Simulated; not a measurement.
# Cl4Ge: molecular dynamics, part 2 of 2

Purpose: to follow the molecule's vibrations and see whether its bonds hold. The start is relaxed first. Runs: 250 steps of 2 fs at constant energy, with velocities drawn for 400 K; 250 steps of 1 fs under a Langevin thermostat at 300 K. SMILES of the start: [Cl][Ge]([Cl])([Cl])[Cl].

RKS BLYP-D4/def2-SVP.

## (7) Frames from the trajectory

Positions (Å) and forces (eV/Å):

```xyz
5
time_fs=62.0 T=25 dE=0.1460
Ge    0.046    0.052    0.018   -1.371   -1.155    0.074
Cl    0.077    0.016    2.204   -0.088    0.052   -0.308
Cl    2.048   -0.088   -0.650    0.754    0.159   -0.324
Cl   -1.148    1.670   -0.754    0.171    0.417    0.048
Cl   -1.069   -1.706   -0.835    0.534    0.526    0.510
5
time_fs=124.0 T=306 dE=0.0366
Ge   -0.002    0.001   -0.010   -0.518   -0.425   -0.124
Cl    0.053    0.047    2.148   -0.120   -0.097    0.149
Cl    2.045   -0.023   -0.656    0.273    0.021   -0.242
Cl   -1.051    1.774   -0.688    0.053   -0.058   -0.066
Cl   -1.040   -1.800   -0.781    0.313    0.558    0.283
5
time_fs=188.0 T=201 dE=0.0775
Ge   -0.030   -0.033   -0.006    0.846    0.922   -0.297
Cl   -0.082   -0.016    2.135    0.085   -0.023    0.428
Cl    2.030    0.060   -0.791   -0.403   -0.176    0.248
Cl   -0.912    1.847   -0.676   -0.165   -0.281   -0.040
Cl   -0.973   -1.823   -0.654   -0.363   -0.442   -0.340
5
time_fs=250.0 T=107 dE=0.1140
Ge    0.000    0.003    0.029    0.926    0.992   -0.315
Cl   -0.116   -0.084    2.193    0.204    0.176   -0.037
Cl    2.058    0.008   -0.851   -0.727    0.014    0.557
Cl   -0.978    1.811   -0.746    0.133   -0.340    0.238
Cl   -0.961   -1.742   -0.653   -0.535   -0.842   -0.443
5
time_fs=312.0 T=360 dE=0.0156
Ge    0.007    0.010    0.003   -0.188   -0.233   -0.021
Cl    0.042    0.003    2.173   -0.082   -0.014   -0.048
Cl    2.062   -0.033   -0.668    0.040    0.066   -0.098
Cl   -1.072    1.740   -0.723    0.099    0.099    0.021
Cl   -1.044   -1.730   -0.786    0.131    0.082    0.146
5
time_fs=376.0 T=33 dE=0.1427
Ge    0.005   -0.002   -0.024   -1.124   -0.898    0.363
Cl    0.119    0.075    2.145   -0.281   -0.173    0.045
Cl    2.035   -0.026   -0.571    1.002   -0.014   -0.628
Cl   -1.071    1.731   -0.671   -0.133    0.377   -0.235
Cl   -1.091   -1.777   -0.851    0.536    0.707    0.454
5
time_fs=438.0 T=330 dE=0.0272
Ge    0.025    0.021    0.018   -0.607   -0.587   -0.288
Cl   -0.051   -0.018    2.182    0.104    0.027   -0.027
Cl    2.034   -0.024   -0.759    0.185    0.063    0.054
Cl   -1.019    1.777   -0.708    0.054    0.007    0.028
Cl   -1.013   -1.779   -0.751    0.264    0.490    0.234
5
time_fs=500.0 T=130 dE=0.1048
Ge   -0.001    0.005    0.027    0.757    0.713   -0.473
Cl   -0.141   -0.090    2.176    0.222    0.185    0.196
Cl    2.036    0.019   -0.865   -0.547   -0.017    0.516
Cl   -0.940    1.831   -0.729    0.009   -0.281    0.170
Cl   -0.951   -1.771   -0.635   -0.442   -0.600   -0.408
```

Reading of run 1. The temperature starts at 400 K and averages 199 K in the second half, where it ranges from 20 to 373 K; a mean near half the start is what vibrations about a minimum give, since they share energy equally between motion and strain. The total energy strays from its start by at most 0.11 meV/atom, 0.7 % of the mean kinetic energy, which is good for a step of 2 fs. No bond forms or breaks.

## (8) Run 2

250 steps of 1 fs under a Langevin thermostat at 300 K, starting from the last frame of an earlier run, with new velocities.

Input file input.yaml:

```yaml
crystal:
  periodic: [false, false, false]
  atoms:
    - { symbol: Ge, position_ang: [-0.000798, 0.00537, 0.026924] }
    - { symbol: Cl, position_ang: [-0.140474, -0.089947, 2.175587] }
    - { symbol: Cl, position_ang: [2.03603, 0.019014, -0.86467] }
    - { symbol: Cl, position_ang: [-0.940322, 1.83091, -0.728525] }
    - { symbol: Cl, position_ang: [-0.95081, -1.77098, -0.635017] }
basis:
  gaussian: { orbitals: def2-SVP }
hamiltonian:
  xc: blyp
  dispersion: d4
md:
  timestep: 1.0
  n_steps: 250
  ensemble: nvt_langevin
  temperature: 300.0
  initial_velocities: maxwell_boltzmann
  seed: 653959
  friction: 0.02
```

Started as:

```console
dft run input.yaml --threads 4 --pin off --max-ram 5120MiB --backend cpu --events-out ev --progress --plain --runs-dir out
```

Standard output (excerpt; [...] marks lines left out):

```text
Warning: RAYON_NUM_THREADS=4 ignored (pool sized by the plan → 4); use --threads N
[...]
Functional definition: BLYP
[...]
1131 factors; their error is unknown
[...]
mean field -106591.41653463 eV, -3917.1623073906 hartree, gradient 2.3e-5 eV, S^2 0.000000; 0 other end points of the search recorded, 0 dependent functions left out
[...]
reference -106591.41684976 eV, -3917.1623189714 hartree; 50, 50 occupied and 54, 54 virtual orbitals, 1131 factors
md step     0: t =     0.00 fs  T =   240.0 K  F+E_penalty+E_count = -106591.93699701 eV  E_kin = 0.155112 eV  (24 SCF iters)
[...]
md step    30: t =    30.00 fs  T =   288.6 K  F+E_penalty+E_count = -106591.84599956 eV  E_kin = 0.186529 eV  (26 SCF iters)
[...]
md step    60: t =    60.00 fs  T =   381.7 K  F+E_penalty+E_count = -106591.89690570 eV  E_kin = 0.246691 eV  (25 SCF iters)
[...]
md step    90: t =    90.00 fs  T =   295.2 K  F+E_penalty+E_count = -106591.98185568 eV  E_kin = 0.190813 eV  (25 SCF iters)
[...]
md step   120: t =   120.00 fs  T =   162.1 K  F+E_penalty+E_count = -106591.95196594 eV  E_kin = 0.104753 eV  (25 SCF iters)
md step   121: t =   121.00 fs  T =   205.7 K  F+E_penalty+E_count = -106591.95062544 eV  E_kin = 0.132967 eV  (25 SCF iters)
md step   122: t =   122.00 fs  T =   234.4 K  F+E_penalty+E_count = -106591.94876507 eV  E_kin = 0.151514 eV  (25 SCF iters)
```

## (9) The log goes on: dynamics from the last frame of an earlier run

The log, continued (excerpt; [...] marks lines left out):

```text
md step   123: t =   123.00 fs  T =   174.1 K  F+E_penalty+E_count = -106591.94675927 eV  E_kin = 0.112539 eV  (25 SCF iters)
[...]
md step   155: t =   155.00 fs  T =   288.4 K  F+E_penalty+E_count = -106591.91017909 eV  E_kin = 0.186392 eV  (25 SCF iters)
[...]
md step   187: t =   187.00 fs  T =   208.5 K  F+E_penalty+E_count = -106591.86035056 eV  E_kin = 0.134774 eV  (26 SCF iters)
[...]
md step   219: t =   219.00 fs  T =   293.0 K  F+E_penalty+E_count = -106591.92700796 eV  E_kin = 0.189366 eV  (26 SCF iters)
[...]
md step   249: t =   249.00 fs  T =   391.8 K  F+E_penalty+E_count = -106591.92367319 eV  E_kin = 0.253222 eV  (26 SCF iters)
[...]
md step   250: t =   250.00 fs  T =   321.0 K  F+E_penalty+E_count = -106591.92395214 eV  E_kin = 0.207484 eV  (25 SCF iters)
Total energy: -106591.92426906 eV, -3917.1809662866 hartree
Atom 0 at     0.022087     0.090112    -0.128372 Å, force     0.295666     0.301347    -0.098409 eV/Å
Atom 1 at     0.015152    -0.097127     2.076861 Å, force     0.086411     0.221846    -0.702235 eV/Å
Atom 2 at     2.063559    -0.080850    -0.983104 Å, force    -0.632780     0.069179     0.422884 eV/Å
Atom 3 at    -0.921905     1.904780    -0.941246 Å, force     0.337781    -0.142863     0.425945 eV/Å
Atom 4 at    -1.234804    -1.455307    -0.930096 Å, force    -0.087077    -0.449508    -0.048185 eV/Å
Dipole moment:     0.012274    -0.004357     0.049507 e Å
```

It took 1.8 min on 4 threads of AMD EPYC 9R45 (Zen 5), shared host; peak memory 0.19 GiB.

## (10) The trajectory

One step in 10; energies are changes from step 0:

| time (fs) | T (K) | potential energy change (meV/atom) |
| --- | --- | --- |
| 0.0 | 240 | 0.0 |
| 10.0 | 359 | -3.8 |
| 20.0 | 352 | 14.8 |
| 30.0 | 289 | 18.2 |
| 40.0 | 448 | -2.1 |
| 50.0 | 536 | -3.1 |
| 60.0 | 382 | 8.0 |
| 70.0 | 343 | 3.4 |
| 80.0 | 403 | -9.0 |
| 90.0 | 295 | -9.0 |
| 100.0 | 221 | -3.2 |
| 110.0 | 258 | -5.0 |
| 120.0 | 162 | -3.0 |
| 130.0 | 187 | 2.8 |
| 140.0 | 319 | 6.3 |
| 150.0 | 212 | 8.5 |
| 160.0 | 356 | 4.1 |
| 170.0 | 243 | 9.9 |
| 180.0 | 171 | 14.0 |
| 190.0 | 209 | 12.4 |
| 200.0 | 284 | 6.6 |
| 210.0 | 353 | 1.5 |
| 220.0 | 278 | 2.3 |
| 230.0 | 290 | 6.5 |
| 240.0 | 408 | 4.5 |
| 250.0 | 321 | 2.6 |

time (fs), T (K) and a bar:
```
      0.0        240 #######
     11.0        391 ####################
     22.0        357 #################
     33.0        354 #################
     43.0        501 ##############################
     54.0        433 ########################
     65.0        391 ####################
     76.0        321 ##############
     87.0        326 ###############
     98.0        228 ######
    109.0        184 ##
    120.0        162 
    130.0        187 ##
    141.0        248 ########
    152.0        242 #######
    163.0        307 #############
    174.0        244 #######
    185.0        167 
    196.0        230 ######
    207.0        341 ################
    217.0        334 ###############
    228.0        292 ############
    239.0        370 ##################
    250.0        321 ##############
```

## (11) Snapshots as a file

Extended XYZ, with forces in eV/Å:

```xyz
5
time_fs=31.0 T=310 dE=0.0845
Ge    0.086    0.018   -0.060   -1.970   -0.581    1.109
Cl   -0.210   -0.019    2.182    0.463    0.127   -1.030
Cl    2.082   -0.066   -0.763    0.619    0.047   -0.117
Cl   -1.004    1.788   -0.763    0.357   -0.312    0.015
Cl   -1.040   -1.821   -0.670    0.532    0.720    0.023
5
time_fs=62.0 T=343 dE=0.0384
Ge   -0.026   -0.041   -0.035    1.361    0.638   -0.944
Cl   -0.138    0.139    2.061    0.053   -0.049    1.074
Cl    2.154   -0.139   -0.672   -1.239    0.040    0.308
Cl   -1.009    1.719   -0.827    0.103    0.095   -0.178
Cl   -1.106   -1.731   -0.716   -0.278   -0.724   -0.260
5
time_fs=94.0 T=211 dE=-0.0246
Ge   -0.059   -0.019   -0.084   -1.216   -0.009    0.456
Cl   -0.101    0.180    2.090   -0.144   -0.178   -0.135
Cl    1.980   -0.228   -0.571    0.925   -0.062   -0.454
Cl   -1.009    1.775   -0.856    0.157   -0.030   -0.111
Cl   -1.218   -1.723   -0.847    0.278    0.280    0.244
5
time_fs=125.0 T=252 dE=-0.0054
Ge   -0.084    0.025   -0.115   -0.209    0.694    0.316
Cl   -0.138    0.191    2.049   -0.198   -0.088    0.033
Cl    2.002   -0.326   -0.521    0.211    0.169   -0.331
Cl   -1.046    1.853   -0.892    0.457   -0.394    0.057
Cl   -1.193   -1.624   -0.906   -0.261   -0.381   -0.075
5
time_fs=156.0 T=299 dE=0.0240
Ge   -0.081    0.098   -0.151    0.745   -0.389    0.311
Cl   -0.100    0.058    2.016   -0.324    0.110    0.098
Cl    2.056   -0.314   -0.512   -0.382    0.395   -0.294
Cl   -0.989    1.910   -0.904    0.209    0.032   -0.032
Cl   -1.125   -1.588   -0.986   -0.248   -0.147   -0.082
5
time_fs=188.0 T=246 dE=0.0727
Ge    0.029    0.134   -0.192   -1.563   -0.806    0.265
Cl   -0.083   -0.045    1.992   -0.189    0.256   -0.283
Cl    2.080   -0.235   -0.567    0.759    0.151   -0.482
Cl   -0.936    1.947   -0.972    0.475   -0.291    0.218
Cl   -1.174   -1.564   -1.037    0.518    0.690    0.281
5
time_fs=219.0 T=293 dE=0.0100
Ge   -0.008    0.117   -0.186    0.921    0.050    0.414
Cl   -0.007   -0.084    2.014   -0.129    0.244   -0.547
Cl    2.160   -0.093   -0.731   -1.004    0.161    0.056
Cl   -0.907    1.949   -0.965    0.280   -0.122    0.244
Cl   -1.213   -1.470   -0.981   -0.070   -0.334   -0.166
5
time_fs=250.0 T=321 dE=0.0130
Ge    0.022    0.090   -0.128    0.296    0.301   -0.098
Cl    0.015   -0.097    2.077    0.086    0.222   -0.702
Cl    2.064   -0.081   -0.983   -0.633    0.069    0.423
Cl   -0.922    1.905   -0.941    0.338   -0.143    0.426
Cl   -1.235   -1.455   -0.930   -0.087   -0.450   -0.048
```

Reading of run 2. Against a set 300 K the second half averages 285 K with a spread of 77 K. No bond forms or breaks.

## (12) Results

The summary covers parts 1 to 2.

| quantity | value |
| --- | --- |
| relaxation of the start | 2 moves, 0.084 eV lower |
| run 1: length | 250 steps of 2 fs |
| run 1: temperature, first and last step | 400 and 130 K |
| run 1: temperature, second half | mean 199 K, from 20 to 373 K |
| run 1: potential energy, second half | +16 meV/atom from this run's first step |
| run 1: largest change of the total energy | 0.11 meV/atom |
| run 1: bonds formed or broken | 0 |
| run 2: length | 250 steps of 1 fs |
| run 2: temperature, first and last step | 240 and 321 K |
| run 2: temperature, second half | mean 285 K, from 141 to 528 K |
| run 2: potential energy, second half | +6 meV/atom from this run's first step |
| run 2: bonds formed or broken | 0 |

In words: Mean temperatures of the second halves: 199 K, 285 K. No bond formed or broke in any run. 250 fs on 5 atoms is far too short and small for converged averages.
